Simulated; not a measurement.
# Ge started on a Cs site and Cs started on a Ca site in perovskite CsCaF3, 40 atoms, charge 0, part 2 of 3

unnamed code, PAW.

## Step 3: HSE06 on the final geometry

in.yaml reads:

```yaml
crystal:
  lattice:
    - [8.988828, 0.000000, 0.000000]
    - [0.000000, 8.988828, 0.000000]
    - [0.000000, 0.000000, 8.988828]
  atoms:
    - { symbol: Cs, position: [0.987671, 0.995066, 0.983980] }
    - { symbol: Cs, position: [0.977835, 0.993350, 0.509732] }
    - { symbol: Cs, position: [0.990351, 0.503506, 0.994324] }
    - { symbol: Cs, position: [0.977160, 0.503181, 0.499000] }
    - { symbol: Cs, position: [0.506861, 0.992883, 0.980772] }
    - { symbol: Cs, position: [0.516539, 0.989886, 0.507740] }
    - { symbol: Cs, position: [0.503360, 0.501185, 0.980828] }
    - { symbol: Cs, position: [0.239311, 0.201512, 0.244350] }
    - { symbol: Ge, position: [0.442460, 0.479036, 0.452873] }
    - { symbol: Ca, position: [0.252997, 0.253090, 0.740294] }
    - { symbol: Ca, position: [0.252415, 0.739537, 0.251600] }
    - { symbol: Ca, position: [0.249861, 0.743736, 0.744256] }
    - { symbol: Ca, position: [0.739519, 0.259399, 0.252653] }
    - { symbol: Ca, position: [0.747297, 0.251288, 0.745389] }
    - { symbol: Ca, position: [0.744229, 0.752544, 0.244826] }
    - { symbol: Ca, position: [0.746177, 0.743775, 0.743783] }
    - { symbol: F, position: [0.297540, 0.236961, 0.968440] }
    - { symbol: F, position: [0.279367, 0.355747, 0.512179] }
    - { symbol: F, position: [0.241494, 0.767555, 0.001254] }
    - { symbol: F, position: [0.273615, 0.665355, 0.501831] }
    - { symbol: F, position: [0.727864, 0.247279, 0.998794] }
    - { symbol: F, position: [0.776665, 0.239722, 0.500758] }
    - { symbol: F, position: [0.756820, 0.754225, 0.993678] }
    - { symbol: F, position: [0.754357, 0.757570, 0.495385] }
    - { symbol: F, position: [0.970375, 0.302001, 0.239056] }
    - { symbol: F, position: [0.001549, 0.243762, 0.752071] }
    - { symbol: F, position: [0.000082, 0.735509, 0.246428] }
    - { symbol: F, position: [0.998597, 0.753251, 0.741355] }
    - { symbol: F, position: [0.512178, 0.294298, 0.349060] }
    - { symbol: F, position: [0.502532, 0.244879, 0.722631] }
    - { symbol: F, position: [0.497886, 0.778584, 0.231574] }
    - { symbol: F, position: [0.498531, 0.756128, 0.757433] }
    - { symbol: F, position: [0.242756, 0.940977, 0.368647] }
    - { symbol: F, position: [0.246346, 0.997923, 0.724418] }
    - { symbol: F, position: [0.336246, 0.504689, 0.267289] }
    - { symbol: F, position: [0.237077, 0.500838, 0.785909] }
    - { symbol: F, position: [0.750716, 0.006926, 0.242548] }
    - { symbol: F, position: [0.750375, 0.997109, 0.754452] }
    - { symbol: F, position: [0.723846, 0.508322, 0.236572] }
    - { symbol: F, position: [0.760028, 0.498335, 0.757570] }
  symmetry: { detect: false }
kpoints:
  mp_grid: { grid: [1, 1, 1], shift: [0.25, 0.25, 0.25] }
hamiltonian:
  xc: hse06
scf:
  occupations: { method: fermi_dirac, width: 0.01 }
output:
  forces: true
  eigenvalues: true
  populations: true
  eigenstates: { kpoints: [[0.25, 0.25, 0.25]], e_range: [-6.0, 6.0], localisation: true }
```

Command:

```bash
> dft run in.yaml --threads 8 --pin off --max-ram 13300MiB --runs-dir r --events-out ev --progress --plain
```

Log:

```text
Pseudopotentials: kind: paw
Functional definition: HSE06
  parameter a = 0.25
  parameter omega = 0.11/bohr
  exchange = pbe_x - a*pbe_x_sr(omega) + a*exact_x_sr(omega)
  correlation = pbe_c
Crystal: 40 atoms, lattice volume = 726.289 Å³
Basis set: ecut = 420 eV, 14147 PW (Γ), exchange–correlation on 128×128×128 points (8 copies of the dense FFT grid, shifted against one another)
Bands: 202, of which v1, the nominal top of the filled ones, is band 162 counted from 1 (161 counted from 0)
Symmetry: 1 space group operations
k-points: 1
Non-local potential: Cs, projectors of the file, l = 0: 3, l = 1: 2, l = 2: 2, l = 3: 2
Non-local potential: Ge, projectors of the file, l = 0: 2, l = 1: 2, l = 2: 3, l = 3: 1
Non-local potential: Ca, projectors of the file, l = 0: 3, l = 1: 2, l = 2: 2
Non-local potential: F, projectors of the file, l = 0: 2, l = 1: 2, l = 2: 1
PAW form: soft (Blöchl's): semilocal exchange-correlation on the pseudo side does not see the compensation charge
PAW frozen core: Cs, regenerated for the run's functional, and the local potential with it (the file was generated under x = pbe(κ = 0.804, μ = 0.2195149727645171), c = pbe(β = 0.06672455060314922))
PAW frozen core: Ge, regenerated for the run's functional, and the local potential with it (the file was generated under x = pbe(κ = 0.804, μ = 0.2195149727645171), c = pbe(β = 0.06672455060314922))
PAW frozen core: Ca, regenerated for the run's functional, and the local potential with it (the file was generated under x = pbe(κ = 0.804, μ = 0.2195149727645171), c = pbe(β = 0.06672455060314922))
PAW frozen core: F, regenerated for the run's functional, and the local potential with it (the file was generated under x = pbe(κ = 0.804, μ = 0.2195149727645171), c = pbe(β = 0.06672455060314922))
PAW one-centre angular grid: Cs, 194 points (default); XC on 96 Gauss nodes
PAW one-centre angular grid: Ge, 590 points (default); XC on 64 Gauss nodes
PAW one-centre angular grid: Ca, 110 points (default); XC on 64 Gauss nodes
PAW one-centre angular grid: F, 110 points (default); XC on 64 Gauss nodes
Initial density: superposition of atomic densities (neutral atoms: chi_scale 0, normalization atom), corrected by the library's trained network
Initial wavefunctions: pseudopotential atomic-orbital guess
Functional: x = pbe(κ = 0.804, μ = 0.2195149727645171), c = pbe(β = 0.06672455060314922), warm-up for x = pbe(κ = 0.804, μ = 0.2195149727645171) + 0.25 (exact − pbe) at short range (hse, ω = 0.20786987370883472 Å⁻¹), c = pbe(β = 0.06672455060314922); HSE06 as pw.x's `hse` composes it (authors' and Libxc's form: `xc: wpbeh`)
SCF iter   1: F=—  HF=-81843.202389 eV  |F-HF|=—  |Δ(HF+E_count)|=         —  Δρ=1.20e-3  dr2=1.88e-2  ethr=1.77e-3  ⟨swp⟩=17.0  Hψ=1209  notcnv=0
preconditioner: auto → none  [insulator: Δε(μ)=5.663 eV  Ē_g=16.954 eV  σ=0.010 eV  W_gap=1.00  n_scr=170 (ndim 8)  ℏωp=24.3 eV  f_vac=0.058  D(μ)=0.00/eV (n_scr^D=0)]
SCF iter   2: F=-81843.209520 eV  HF=-81843.209721 eV  |F-HF|=2.01e-4  |Δ(HF+E_count)|=   7.33e-3  Δρ=7.46e-4  dr2=2.50e-3  ethr=5.79e-6  ⟨swp⟩=9.0  Hψ=819  notcnv=0  defer=2
SCF 1 stopped early in 2 iterations: F = -81843.209520 eV  dr2 = 2.50e-3
Initial density: handed on by an earlier stage of this run
Initial wavefunctions: those handed on with the density
Functional: x = pbe(κ = 0.804, μ = 0.2195149727645171) + 0.25 (exact − pbe) at short range (hse, ω = 0.20786987370883472 Å⁻¹), c = pbe(β = 0.06672455060314922); HSE06 as pw.x's `hse` composes it (authors' and Libxc's form: `xc: wpbeh`)
Exchange kernel: α = 0.2500, screened, ω = 0.2079 Å⁻¹, Wigner–Seitz truncation, v(0) = 849.2312 eV·Å³, q-mesh 1×1×1, nearest image of the exchange supercell L = 8.99 Å, pair-density grid 45×45×45, without the augmentation charges, whose exchange is taken in its separable form (sized by the pseudopotential files, 64×64×64 at the most)
Frozen-core exchange: fock
SCF iter   1: F=—  HF=-81885.599095 eV  |F-HF|=—  |Δ(HF+E_count)|=         —  Δρ=8.68e-3  dr2=6.66e-1  ethr=7.73e-6  ⟨swp⟩=12.0  Hψ=1103  notcnv=0
preconditioner: auto → none  [insulator: Δε(μ)=7.042 eV  Ē_g=19.092 eV  σ=0.010 eV  W_gap=1.00  n_scr=170 (ndim 8)  ℏωp=23.8 eV  f_vac=0.058  D(μ)=0.00/eV (n_scr^D=0)]
SCF iter   2: F=—  HF=-81885.403170 eV  |F-HF|=—  |Δ(HF+E_count)|=   1.96e-1  Δρ=6.25e-3  dr2=9.80e-2  ethr=7.73e-6  ⟨swp⟩=8.0  Hψ=865  notcnv=0
SCF iter   3: F=—  HF=-81885.477991 eV  |F-HF|=—  |Δ(HF+E_count)|=   7.48e-2  Δρ=2.26e-3  dr2=2.22e-2  ethr=7.73e-6  ⟨swp⟩=7.0  Hψ=748  notcnv=0
SCF iter   4: F=—  HF=-81885.470022 eV  |F-HF|=—  |Δ(HF+E_count)|=   7.97e-3  Δρ=9.39e-4  dr2=4.07e-3  ethr=6.63e-6  ⟨swp⟩=5.0  Hψ=466  notcnv=0
iter 5 solved again at ethr=4.65e-8 eV; its pass at ethr=1.03e-6 eV (dr2=1.51e-4 eV) is discarded
SCF iter   5: F=—  HF=-81885.468907 eV  |F-HF|=—  |Δ(HF+E_count)|=   1.12e-3  Δρ=1.88e-4  dr2=7.24e-4  ethr=4.65e-8  ⟨swp⟩=3.0  Hψ=928  notcnv=0
SCF iter   6: F=—  HF=-81885.474921 eV  |F-HF|=—  |Δ(HF+E_count)|=   6.01e-3  Δρ=6.14e-4  dr2=1.80e-3  ethr=4.65e-8  ⟨swp⟩=6.0  Hψ=796  notcnv=0
SCF iter   7: F=-81885.474327 eV  HF=-81885.474335 eV  |F-HF|=7.57e-6  |Δ(HF+E_count)|=   5.86e-4  Δρ=4.94e-5  dr2=2.10e-5  ethr=4.65e-8  ⟨swp⟩=5.0  Hψ=583  notcnv=0
SCF 2 stopped early in 7 iterations: F = -81885.474327 eV  dr2 = 2.10e-5
  Residual-converged pass: ⟨swp⟩=4.0  Hψ=594  notcnv=0  max |occ|·‖R‖ = 4.9e-6 eV (tolerance 6.7e-6 eV)  dr2=2.10e-5  dr2_onsite=9.03e-7  max |Δocc| = 0.0e0
[... from here the SCF cycle lines were not kept, up to the last twenty ...]
hybrid outer 1: dexx = +1.166e-1 eV, tail = 2.32e-4 eV
SCF iter   1: F=—  HF=-81885.474193 eV  |F-HF|=—  |Δ(HF+E_count)|=         —  Δρ=1.13e-4  dr2=5.77e-5  ethr=3.57e-7  ⟨swp⟩=11.0  Hψ=654  notcnv=0
preconditioner: auto → none  [insulator: Δε(μ)=7.007 eV  Ē_g=19.057 eV  σ=0.010 eV  W_gap=1.00  n_scr=170 (ndim 8)  ℏωp=23.9 eV  f_vac=0.067  D(μ)=0.00/eV (n_scr^D=0)]
SCF iter   2: F=—  HF=-81885.474175 eV  |F-HF|=—  |Δ(HF+E_count)|=   1.82e-5  Δρ=1.74e-5  dr2=1.11e-6  ethr=1.73e-8  ⟨swp⟩=3.0  Hψ=446  notcnv=0
SCF iter   3: F=—  HF=-81885.474178 eV  |F-HF|=—  |Δ(HF+E_count)|=   2.88e-6  Δρ=1.13e-5  dr2=4.41e-7  ethr=2.41e-10  ⟨swp⟩=9.0  Hψ=748  notcnv=0
SCF iter   4: F=—  HF=-81885.474178 eV  |F-HF|=—  |Δ(HF+E_count)|=   9.97e-8  Δρ=3.50e-6  dr2=6.12e-8  ethr=1.31e-10  ⟨swp⟩=4.0  Hψ=484  notcnv=0
SCF iter   5: F=-81885.474178 eV  HF=-81885.474178 eV  |F-HF|=2.15e-9  |Δ(HF+E_count)|=   1.07e-8  Δρ=1.25e-6  dr2=7.17e-9  ethr=1.33e-11  ⟨swp⟩=4.0  Hψ=461  notcnv=0
SCF 3 converged in 5 iterations: F = -81885.474178 eV  dr2 = 7.17e-9
  Residual-converged pass: ⟨swp⟩=3.0  Hψ=399  notcnv=0  max |occ|·‖R‖ = 1.8e-6 eV (tolerance 2.0e-6 eV)  dr2=7.17e-9  dr2_onsite=4.83e-10  max |Δocc| = 0.0e0
hybrid outer 2: dexx = +3.057e-6 eV, tail = 6.27e-8 eV, Δε = 2.45e-3 eV (about 4.64e-5 eV left of the loop's levels), ΔF = 6.38e-3 eV/Å (tail 5.70e-4)
NSCF: frozen V_eff on 1 k-points
hybrid SCF converged: 2 outer / 12 inner (+2 warm-up), last move |dexx| = 3.06e-6 eV, tail = 6.27e-8 eV
Stability not checked: this state was not tested for a lower state beside it, because the functional holds exact exchange (a hybrid, or Hartree-Fock), whose exchange loop this test does not read (fock_operator; see scf.lower_state_search)
Free energy (F): -81885.474178 eV
Harris-Foulkes:  -81885.474178 eV  (|F-HF|=2.15e-9)
Internal energy: -81885.474178 eV  (E = F + TS)
E sigma→0 (E₀):  -81885.474178 eV
Fermi energy:    6.675575 eV
--- Per-component energies (eV) ---
  E_band       = -2657.250530
  E_kinetic    = 8249.022746
  E_local      = -25871.184092  (includes V_loc(G=0)·N_el)
  E_nonlocal   = 2828.492751
  E_hartree    = 10064.373861
  E_xc         = -3506.787709
  E_vxc        = -3797.700291  (∫ρ·V_xc dr)
  E_exx        = -1029.084319  (= α·E_x^exact, valence–valence)
  E_paw        = -53267.434169  (= ΣΔE_a)
  E_vpaw       = -2136.514656  (= ΣTr[D̂ρ^β])
  E_aug_tail   = 0.049886  (compensation charges beyond the density's cutoff)
  E_ewald      = -19349.505034
  E_core_change = -3.418106  (= ΣΔE_core)
  E_smearing   = -0.000000  (= −TS)
  E_closure    = 0.000008  (closes the sum)
  Σ components = -81885.474178   (vs F -81885.474178, Δ=-1.46e-11)
--- Forces (eV/Å), atoms counted from 1 ---
  atom   1  Cs     0.04291823     0.03505498     0.05639507
  atom   2  Cs     0.04334046     0.02977639    -0.03711923
  atom   3  Cs     0.04180736    -0.02067087     0.03259024
  atom   4  Cs     0.01363891    -0.01060930    -0.00877719
  atom   5  Cs    -0.02574973     0.03181687     0.04735932
  atom   6  Cs    -0.01422450     0.00267620    -0.01520736
  atom   7  Cs    -0.01417211    -0.00542245     0.01795155
  atom   8  Cs    -0.01323009    -0.03961700    -0.00966947
  atom   9  Ge    -0.13670960    -0.21479864    -0.13202198
  atom  10  Ca    -0.02528394    -0.01164013    -0.03719902
  atom  11  Ca    -0.03271757    -0.03224644    -0.03384662
  atom  12  Ca    -0.00636008     0.02588353    -0.00868603
  atom  13  Ca    -0.02804213    -0.01542576    -0.00879304
  atom  14  Ca     0.00970268     0.00734164     0.01094523
  atom  15  Ca     0.02463526     0.00763430     0.00711431
  atom  16  Ca    -0.01011435    -0.01220578    -0.01531173
  atom  17  F     -0.00925825    -0.00185456     0.00893363
  atom  18  F      0.19118600     0.14314206    -0.07563705
  atom  19  F      0.00524358     0.00047277     0.00278363
  atom  20  F     -0.00002580    -0.00486783    -0.01936210
  atom  21  F      0.00150141    -0.00228011    -0.00136609
  atom  22  F     -0.02083003     0.01588273     0.00015309
  atom  23  F     -0.01147140    -0.00545162     0.00298740
  atom  24  F     -0.02483198    -0.02793570    -0.00793230
  atom  25  F      0.01554602    -0.00859755    -0.00720996
  atom  26  F      0.00194908     0.00734732     0.00033931
  atom  27  F      0.00574058     0.00792122     0.00380033
  atom  28  F      0.00450239    -0.00928346    -0.00015402
  atom  29  F     -0.06499163     0.14007265     0.06600892
  atom  30  F     -0.00749378     0.02329754    -0.01996488
  atom  31  F     -0.00545459    -0.00951275     0.00927906
  atom  32  F     -0.00854384    -0.02576648    -0.02116531
  atom  33  F     -0.00298675     0.00503730     0.01570771
  atom  34  F      0.00087518     0.00126207     0.00179813
  atom  35  F      0.09626143    -0.01764273     0.21400577
  atom  36  F      0.00818025    -0.00530708    -0.02494480
  atom  37  F     -0.00154307    -0.00399200    -0.00498672
  atom  38  F     -0.00424202     0.00400798     0.00008893
  atom  39  F     -0.01471002     0.00082037     0.01272854
  atom  40  F     -0.02428969    -0.00455964    -0.02152405
  max |Σ_I F_I| component: 2.48e-4 eV/Å
--- Band table (eV) ---
  k-point 0: bands = ["-36.5443", "-36.4916", "-36.4892", "-36.3741", "-36.3699", "-36.2951", "-36.2406", "-22.5623", "-22.4610", "-22.2142", "-22.1702", "-22.1343", "-21.4616", "-20.7504", "-20.4379", "-19.9354", "-19.8883", "-19.8693", "-19.8554", "-19.7084", "-19.6847", "-19.6802", "-19.6445", "-19.6362", "-19.6117", "-19.5911", "-19.5707", "-19.5613", "-19.5078", "-19.4570", "-19.4178", "-19.3910", "-19.3710", "-19.3439", "-19.3064", "-19.2772", "-16.8517", "-16.5014", "-16.4524", "-16.4295", "-16.4202", "-16.4102", "-16.3886", "-16.1368", "-16.1080", "-16.0924", "-16.0406", "-16.0244", "-15.9956", "-15.9819", "-15.9090", "-15.8886", "-15.8737", "-15.8146", "-15.6622", "-15.6347", "-15.5710", "-15.5639", "-15.5576", "-15.5332", "-15.5119", "-15.5003", "-15.4387", "-15.4204", "-15.3955", "-4.6282", "-3.4205", "-3.2964", "-3.1825", "-3.0327", "-2.9914", "-2.9474", "-2.8941", "-2.8420", "-2.8208", "-2.7473", "-2.7169", "-2.6677", "-2.6320", "-2.6080", "-2.5708", "-2.5079", "-2.5037", "-2.4779", "-2.4465", "-2.4286", "-2.4159", "-2.3728", "-2.3099", "-2.2672", "-1.7140", "-1.6027", "-1.0039", "-0.8581", "-0.5928", "-0.4372", "-0.4030", "-0.2443", "-0.2156", "-0.1600", "-0.1263", "-0.0079", "0.0068", "0.0311", "0.0607", "0.1213", "0.1391", "0.2134", "0.2859", "0.3070", "0.3308", "0.3581", "0.4041", "0.4089", "0.4227", "0.4468", "0.4748", "0.4850", "0.4997", "0.5248", "0.5611", "0.5835", "0.6325", "0.6522", "0.6700", "0.7069", "0.7246", "0.7481", "0.7549", "0.7774", "0.7974", "0.8162", "0.8358", "0.8461", "0.8797", "0.8959", "0.9258", "0.9399", "0.9608", "0.9801", "0.9983", "1.0139", "1.0292", "1.0512", "1.0758", "1.0934", "1.1107", "1.1443", "1.1637", "1.1687", "1.2152", "1.2377", "1.2731", "1.3022", "1.3249", "1.4087", "1.4127", "1.4625", "1.5081", "1.6653", "1.8424", "3.1725", "10.1786", "10.7612", "10.8935", "11.3603", "11.6339", "11.7401", "11.7989", "11.8586", "12.0710", "12.1341", "12.2674", "12.2997", "12.4042", "12.4487", "12.4796", "12.4858", "12.5883", "12.6375", "12.6917", "12.7456", "12.8157", "12.8350", "12.9098", "12.9594", "13.0076", "13.1053", "13.1425", "13.2136", "13.2270", "13.3023", "13.3541", "13.3903", "13.4454", "13.4845", "13.5114", "13.5627", "13.6099", "13.6544", "13.7714", "13.7904"]
--- Löwdin populations: 40 sites ---
  site symbol       q [e]
     0     Cs      8.0931
     1     Cs      8.0902
     2     Cs      8.0931
     3     Cs      8.0973
     4     Cs      8.0918
     5     Cs      8.0947
     6     Cs      8.0958
     7     Cs      8.0992
     8     Ge     12.9585
     9     Ca      8.2347
    10     Ca      8.2346
    11     Ca      8.2395
    12     Ca      8.2365
    13     Ca      8.2426
    14     Ca      8.2411
    15     Ca      8.2460
    16      F      7.8051
    17      F      7.5985
    18      F      7.8004
    19      F      7.7111
    20      F      7.8012
    21      F      7.8000
    22      F      7.8007
    23      F      7.8014
    24      F      7.8054
    25      F      7.8013
    26      F      7.8010
    27      F      7.8007
    28      F      7.6382
    29      F      7.7928
    30      F      7.7955
    31      F      7.8007
    32      F      7.8057
    33      F      7.8007
    34      F      7.6040
    35      F      7.7989
    36      F      7.8014
    37      F      7.8014
    38      F      7.7920
    39      F      7.8011
  spilling = 0.006335 (of n_electrons = 324.000000)
```

Wall time 1.9 min (8 threads of Arm Neoverse-V2, shared host); peak memory 3 GiB.

Spacing of the frontier levels at the single k point (¼, ¼, ¼): 7.01 eV (3.173 to 10.179 eV).

The states next to the gap (eigenstates.tsv), from the top filled level:

```tsv
level (eV)	spin	filling	atoms sharing it	main element	its share	largest atom
0.00	both	2.00	3.2	Ge	0.53	Ge9 (0.53)
7.01	both	0.00	3.9	Ge	0.48	Ge9 (0.48)
7.59	both	0.00	24.4	F	0.56	Ge9 (0.11)
```

On these atoms HSE06 leaves forces up to 0.29 eV/Å (on Ge9), as they were relaxed at another level of theory (and may have been on other k points).

[end of part 2 of 3]
